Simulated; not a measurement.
# C2H7Ga (built from SMILES [CH3][GaH][CH3]): search for a transition state

Wanted: the transition state of a 1,1-elimination (form C2–H3 and break Ga1–C2, Ga1–H3). The guess is relaxed with those distances held, a saddle search follows, and vibrations and two downhill relaxations check it.

The runs use an electronic-structure code, Gaussian basis; PBE0-D4, def2-SVP first, then def2-TZVP.

153 further runs of the same task are left out: 1 that didn't finish, 152 set aside as unsound or not needed.

## (1) The system as given

The guess: 10 atoms, charge 0, spin multiplicity 1.

Atoms are counted from 1 here; the program's logs count them from 0.

Bond lengths: Ga1–H3 1.945 Å, C2–H5 1.097 Å, C2–H6 1.097 Å, C2–H7 1.092 Å, C4–H8 1.092 Å, C4–H9 1.097 Å, C4–H10 1.097 Å. Angles: H5–C2–H6 106.9°, H5–C2–H7 105.8°, H6–C2–H7 105.8°, H8–C4–H9 105.7°, H8–C4–H10 105.8°, H9–C4–H10 106.9°.

As a file:

```xyz
10

Ga    0.4344    0.4496    1.7602
C     0.4591    1.2857   -0.5602
H    -0.0232   -0.0164   -0.0720
C    -0.5133   -1.3385    0.3501
H    -0.0744    2.2130   -0.3173
H     1.5304    1.5217   -0.5512
H     0.2121    1.0655   -1.6008
H    -0.7959   -1.6343   -0.6624
H    -1.4221   -1.4437    0.9554
H     0.1928   -2.1025    0.6983
```

Distances that are to change: C2–H3 1.47 Å, Ga1–C2 2.47 Å, Ga1–H3 1.95 Å.

## (2) Relaxing the guess with the reacting distances held

Input file hold/in.yaml:

```yaml
crystal:
  periodic: [false, false, false]
  atoms:
    - {symbol: Ga, position_ang: [0.434400, 0.449600, 1.760200]}
    - {symbol: C, position_ang: [0.459100, 1.285700, -0.560200]}
    - {symbol: H, position_ang: [-0.023200, -0.016400, -0.072000]}
    - {symbol: C, position_ang: [-0.513300, -1.338500, 0.350100]}
    - {symbol: H, position_ang: [-0.074400, 2.213000, -0.317300]}
    - {symbol: H, position_ang: [1.530400, 1.521700, -0.551200]}
    - {symbol: H, position_ang: [0.212100, 1.065500, -1.600800]}
    - {symbol: H, position_ang: [-0.795900, -1.634300, -0.662400]}
    - {symbol: H, position_ang: [-1.422100, -1.443700, 0.955400]}
    - {symbol: H, position_ang: [0.192800, -2.102500, 0.698300]}
basis:
  gaussian: {orbitals: def2-SVP}
hamiltonian: {xc: pbe0, dispersion: d4}
relax: {f_tol: 0.04, max_steps: 150, escape_saddle: false, constraints: [{distance: [1, 2]}, {distance: [0, 1]}, {distance: [0, 2]}]}
```

Run with:

```bash
dft run in.yaml --threads 4 --pin off --events-out ev --progress --plain --max-ram 9574MiB
```

After this run come: A starting Hessian; Saddle search in the small basis; Saddle search in triple zeta; Vibrations at the point found; Relaxing after a step of 0.30 Å one way along the mode; Relaxing after a step of 0.30 Å the other way along the mode.

What does the calculation give? Wanted: imaginary mode; barrier from the start side; barrier from the end side; energy of the step; pairs that change; zero-point energy at the saddle.

**Answer**, as computed:

| quantity | value |
| --- | --- |
| imaginary mode | 1507i cm⁻¹ |
| barrier from the start side | 157.7 kJ/mol |
| barrier from the end side | 157.7 kJ/mol |
| energy of the step | 0.0 kJ/mol |
| pairs that change | Ga1–C4 formed, C2–H3 formed, Ga1–C2 broken, H3–C4 broken |
| zero-point energy at the saddle | 2.082 eV |

One imaginary mode, 1507i cm⁻¹, makes this a first-order saddle. The two relaxations don't end on the planned structures: the search found another step. At PBE0-D4/def2-TZVP the electronic barrier is 157.7 kJ/mol, about 64 kT at 298 K, and the step runs 0.0 kJ/mol uphill. With so stiff a mode tunnelling counts: Wigner's rough correction is a factor of 3.2 at 298 K. These are plain relaxations, not an intrinsic reaction coordinate. Lower complexes than these ends may exist.

Cost: 160 of the runs behind this (inputs of 5 to 10 atoms) took 0.15 to 87 s of wall time each (median 1.6 s), on 4 threads of Arm Neoverse V2. For example: PBE0-D4/def2-SVP (5 runs, 10 atoms), 0.8 to 50 s each; PBE0-D4/def2-TZVP relaxation (4 runs, 5 atoms), 0.7 to 2.6 s each; PBE0-D4/def2-TZVP vibrational analysis (7 runs, 5 to 10 atoms), 3.5 to 84 s each; PBE0-D4/def2-TZVP (2 runs, 10 atoms), 72 to 87 s each. The times give a sense of scale, and aren't a controlled comparison. The hosts were shared, and the program was a development build.
